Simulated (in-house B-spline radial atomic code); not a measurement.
# Fm⁴⁵⁺: excited configurations in jj coupling

How much energy does it take to promote electrons of Fm⁴⁵⁺ to other shells? Each configuration is solved by itself and compared with the reference.

Program: in-house B-spline radial atomic code version 1. Level of theory: Dirac-Hartree-Fock, average of configuration, Fermi nucleus, basis-set limit. These are calculated values, not measurements, unless marked.

### Step 1. The atom as given

```
element       : fermium (Z = 100)
charge        : +45
electrons     : 55
configuration : 1s2 2s2 2p6 3s2 3p6 3d10 4s2 4p6 4d10 4f-6 4f+3
Hamiltonian   : Dirac-Coulomb
nucleus       : Fermi, rms radius 5.885 fm
```

In configurations, a minus sign after the shell means j = l − 1/2 and a plus sign j = l + 1/2; the count of electrons follows.

Settings, as recorded:

```ini
Z = 100
electrons = 55.0
configuration = 1s2 2s2 2p6 3s2 3p6 3d10 4s2 4p6 4d10 4f-6 4f+3
hamiltonian = dirac
method = hf
spin_polarised = False
nucleus = fermi
rms_radius = 5.885171946257791
mass_number = 257
atomic_mass = 257.095105419
speed_of_light = 137.035999084
```

This reference run was done before. Its total energy is -33650.045787 hartree, and its levels are (the highest eight at most):

| orbital | occupation | energy (eV) | <r> (bohr) |
| --- | --- | --- | --- |
| 3d5/2 | 6 | -6370.21 | 0.1261 |
| 4s1/2 | 2 | -3695.75 | 0.2721 |
| 4p1/2 | 2 | -3503.30 | 0.2682 |
| 4p3/2 | 4 | -3083.16 | 0.3011 |
| 4d3/2 | 4 | -2785.05 | 0.2913 |
| 4d5/2 | 6 | -2694.15 | 0.3011 |
| 4f5/2 | 6 | -2321.79 | 0.2762 |
| 4f7/2 | 3 | -2293.88 | 0.2806 |

### Step 2. Run with 1s2 2s2 2p6 3s2 3p6 3d10 4s2 4p6 4d10 4f-6 4f+2 8p-1

Changes to the settings of step 1:

```diff
@@ -2,3 +2,3 @@
 electrons = 55.0
-configuration = 1s2 2s2 2p6 3s2 3p6 3d10 4s2 4p6 4d10 4f-6 4f+3
+configuration = 1s2 2s2 2p6 3s2 3p6 3d10 4s2 4p6 4d10 4f-6 4f+2 8p-1
 hamiltonian = dirac
```

Results of the run (chosen fields of its result record, rounded):

```text
{
  "status": "converged",
  "iterations": 9,
  "energy [hartree]": {"total": -33587.4906655, "kinetic": 43505.9177478, "nuclear": -84795.9694523, "coulomb": 8165.62431299, "exact_exchange": -463.063273944},
  "breit [hartree]": {"gaunt": 56.30812, "retardation": -5.815321, "frequency_dependence": -1.500348},
  "qed [hartree]": {"self_energy": 49.09449, "uehling": -14.05191, "wichmann_kroll": 0.8161897},
  "recoil [hartree]": 0.03971726,
  "total_with_corrections [hartree]": -33502.5997257,
  "orbitals [hartree, bohr; first row names the columns]": [
    ["name", "occ", "eps", "<r>"],
    ["1s1/2", 2.0, -5328.067, 0.012005],
    ["2s1/2", 2.0, -1092.9363, 0.04945],
    ["2p1/2", 2.0, -1058.7209, 0.039554],
    ["2p3/2", 4.0, -843.51375, 0.05089],
    ["3s1/2", 2.0, -337.71905, 0.12883],
    ["3p1/2", 2.0, -322.28924, 0.12048],
    ["3p3/2", 4.0, -270.47864, 0.14021],
    ["3d3/2", 4.0, -247.00174, 0.12056],
    ["3d5/2", 6.0, -236.65327, 0.12599],
    ["4s1/2", 2.0, -137.93992, 0.2713],
    ["4p1/2", 2.0, -130.91298, 0.26728],
    ["4p3/2", 4.0, -115.27762, 0.29984],
    ["4d3/2", 4.0, -104.41739, 0.28971],
    ["4d5/2", 6.0, -100.93446, 0.29949],
    ["4f5/2", 6.0, -87.503399, 0.27402],
    ["4f7/2", 2.0, -86.417809, 0.27841],
    ["8p1/2", 1.0, -21.619877, 1.5794]
  ],
  "sum_r [bohr^k]": {"-1": 848.2546, "1": 11.71589, "2": 5.575665},
  "energy_minus_base [hartree]": 62.5551215,
  "energy_minus_base_with_corrections [hartree]": 62.5703678
}
```

Wall time 0.85 s (1 thread, shared host).

energy_minus_base is the energy less that of the reference run.

### Step 3. 1s2 2s2 2p6 3s2 3p6 3d10 4s2 4p6 4d10 4f-4 4f+5

Changes to the settings of step 2:

```diff
@@ -2,3 +2,3 @@
 electrons = 55.0
-configuration = 1s2 2s2 2p6 3s2 3p6 3d10 4s2 4p6 4d10 4f-6 4f+2 8p-1
+configuration = 1s2 2s2 2p6 3s2 3p6 3d10 4s2 4p6 4d10 4f-4 4f+5
 hamiltonian = dirac
```

Results of the run:

```text
{
  "status": "converged",
  "iterations": 8,
  "energy [hartree]": {"total": -33648.2227102, "kinetic": 43556.8917624, "nuclear": -85030.1919471, "coulomb": 8288.59405232, "exact_exchange": -463.516577769},
  "breit [hartree]": {"gaunt": 56.24479, "retardation": -5.818175, "frequency_dependence": -1.500934},
  "qed [hartree]": {"self_energy": 49.09146, "uehling": -14.04973, "wichmann_kroll": 0.8160513},
  "recoil [hartree]": 0.03971607,
  "total_with_corrections [hartree]": -33563.3995332,
  "orbitals [hartree, bohr; first row names the columns]": [
    ["name", "occ", "eps", "<r>"],
    ["1s1/2", 2.0, -5325.6841, 0.012005],
    ["2s1/2", 2.0, -1090.4557, 0.049448],
    ["2p1/2", 2.0, -1056.251, 0.039552],
    ["2p3/2", 4.0, -841.03462, 0.050888],
    ["3s1/2", 2.0, -335.19578, 0.12886],
    ["3p1/2", 2.0, -319.62527, 0.12046],
    ["3p3/2", 4.0, -268.07315, 0.14031],
    ["3d3/2", 4.0, -244.22705, 0.12047],
    ["3d5/2", 6.0, -234.3442, 0.12617],
    ["4s1/2", 2.0, -135.85263, 0.27209],
    ["4p1/2", 2.0, -128.60833, 0.26823],
    ["4p3/2", 4.0, -113.40507, 0.30098],
    ["4d3/2", 4.0, -102.07916, 0.29151],
    ["4d5/2", 6.0, -99.231207, 0.30079],
    ["4f5/2", 4.0, -85.246973, 0.27622],
    ["4f7/2", 5.0, -84.416636, 0.28041]
  ],
  "sum_r [bohr^k]": {"-1": 850.5968, "1": 10.46659, "2": 2.915898},
  "energy_minus_base [hartree]": 1.82307679,
  "energy_minus_base_with_corrections [hartree]": 1.77056033
}
```

It took 0.67 s on 1 thread, shared host.

### Step 4. Configuration 1s2 2s2 2p6 3s2 3p6 3d10 4s2 4p6 4d10 4f-5 4f+4

Changes to the settings of step 3:

```diff
@@ -2,3 +2,3 @@
 electrons = 55.0
-configuration = 1s2 2s2 2p6 3s2 3p6 3d10 4s2 4p6 4d10 4f-4 4f+5
+configuration = 1s2 2s2 2p6 3s2 3p6 3d10 4s2 4p6 4d10 4f-5 4f+4
 hamiltonian = dirac
```

Results of the run:

```text
{
  "status": "converged",
  "iterations": 8,
  "energy [hartree]": {"total": -33649.0857382, "kinetic": 43559.2420637, "nuclear": -85035.0592014, "coulomb": 8291.09206599, "exact_exchange": -464.360666534},
  "breit [hartree]": {"gaunt": 56.27031, "retardation": -5.818179, "frequency_dependence": -1.500507},
  "qed [hartree]": {"self_energy": 49.08851, "uehling": -14.04965, "wichmann_kroll": 0.8160466},
  "recoil [hartree]": 0.03971378,
  "total_with_corrections [hartree]": -33564.2394862,
  "orbitals [hartree, bohr; first row names the columns]": [
    ["name", "occ", "eps", "<r>"],
    ["1s1/2", 2.0, -5325.6342, 0.012005],
    ["2s1/2", 2.0, -1090.4033, 0.049448],
    ["2p1/2", 2.0, -1056.2008, 0.039552],
    ["2p3/2", 4.0, -840.9803, 0.050887],
    ["3s1/2", 2.0, -335.15276, 0.12886],
    ["3p1/2", 2.0, -319.63635, 0.12048],
    ["3p3/2", 4.0, -267.99673, 0.1403],
    ["3d3/2", 4.0, -244.29179, 0.12054],
    ["3d5/2", 6.0, -234.22326, 0.12613],
    ["4s1/2", 2.0, -135.8349, 0.27211],
    ["4p1/2", 2.0, -128.67656, 0.26823],
    ["4p3/2", 4.0, -113.35492, 0.30103],
    ["4d3/2", 4.0, -102.21439, 0.2914],
    ["4d5/2", 6.0, -99.120186, 0.30094],
    ["4f5/2", 5.0, -85.286156, 0.27621],
    ["4f7/2", 4.0, -84.358142, 0.28052]
  ],
  "sum_r [bohr^k]": {"-1": 850.6455, "1": 10.46357, "2": 2.914129},
  "energy_minus_base [hartree]": 0.96004878,
  "energy_minus_base_with_corrections [hartree]": 0.93060732
}
```

It took 0.69 s on 1 thread, shared host.

### Step 5. All configurations in order

| net move | configuration | energy above the reference (eV) | with Breit, QED, recoil (eV) | largest <r> (bohr) |
| --- | --- | --- | --- | --- |
| 4f5/2 → 4f7/2 | 1s2 2s2 2p6 3s2 3p6 3d10 4s2 4p6 4d10 4f-5 4f+4 | 26.124 | 25.323 | 0.301 |
| 2×4f5/2 → 2×4f7/2 | 1s2 2s2 2p6 3s2 3p6 3d10 4s2 4p6 4d10 4f-4 4f+5 | 49.608 | 48.179 | 0.301 |
| 4f7/2 → 8p1/2 | 1s2 2s2 2p6 3s2 3p6 3d10 4s2 4p6 4d10 4f-6 4f+2 8p-1 | 1702.21 | 1702.63 | 1.58 |

What this shows: The energies run from 26.124 eV (4f5/2 → 4f7/2) to 1702.21 eV (4f7/2 → 8p1/2). These are averages over configurations, without correlation, not spectroscopic levels.
